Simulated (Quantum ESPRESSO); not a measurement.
Set up this calculation in Quantum ESPRESSO 7.5, as the native input.

```
Task                : single point
Functional          : PBEsol
Potentials or basis : GBRV 1.5 PBEsol
Cutoff              : 612 eV
Density cutoff      : 4898 eV
k mesh              : 18 × 18 × 18
Occupations         : methfessel-paxton, width 0.1 eV
Spin                : no spin polarisation
Mixing beta         : 0.5
Most SCF iterations : 120
SCF threshold       : 2e-10 Ry
```

Mo:

```xyz
1
Lattice="-1.5000 1.5000 1.5000 1.5000 -1.5000 1.5000 1.5000 1.5000 -1.5000" Properties=species:S:1:pos:R:3 pbc="T T T"
Mo    0.0000    0.0000    0.0000
```

The cell was built by a generator and needn't be a form met in nature.

One way to write it, as run:

pw.in

```
&CONTROL
  calculation = 'scf'
  prefix = 'pwscf'
  outdir = './tmp'
  pseudo_dir = './pseudo'
  tprnfor = .true.
  tstress = .true.
  disk_io = 'nowf'
/
&SYSTEM
  ibrav = 0
  nat = 1
  ntyp = 1
  ecutwfc = 45
  ecutrho = 360
  nbnd = 13
  occupations = 'smearing'
  smearing = 'mp'
  degauss = 0.00734986
/
&ELECTRONS
  conv_thr = 2d-10
  electron_maxstep = 120
  mixing_beta = 0.5
/
ATOMIC_SPECIES
Mo    95.9500 mo_pbesol_v1.uspp.F.UPF
CELL_PARAMETERS angstrom
  -1.5000000000    1.5000000000    1.5000000000
   1.5000000000   -1.5000000000    1.5000000000
   1.5000000000    1.5000000000   -1.5000000000
ATOMIC_POSITIONS crystal
Mo     0.0000000000    0.0000000000    0.0000000000
K_POINTS automatic
18 18 18 0 0 0
```

Potentials or basis: GBRV 1.5 PBEsol.

Command:

```bash
$ OMP_NUM_THREADS=1 pw.x -in pw.in > pw.out
```

Results of the run:

The pressure is 45.4 GPa and the band gap on the k mesh is none (metal or under the smearing width).

Caveat: the pressure on the cell as given is tens of GPa.

It took 11 s on 1 thread of Intel(R) Xeon(R) 6975P-C (Granite Rapids) (shared host), peak memory 0.08 GiB.
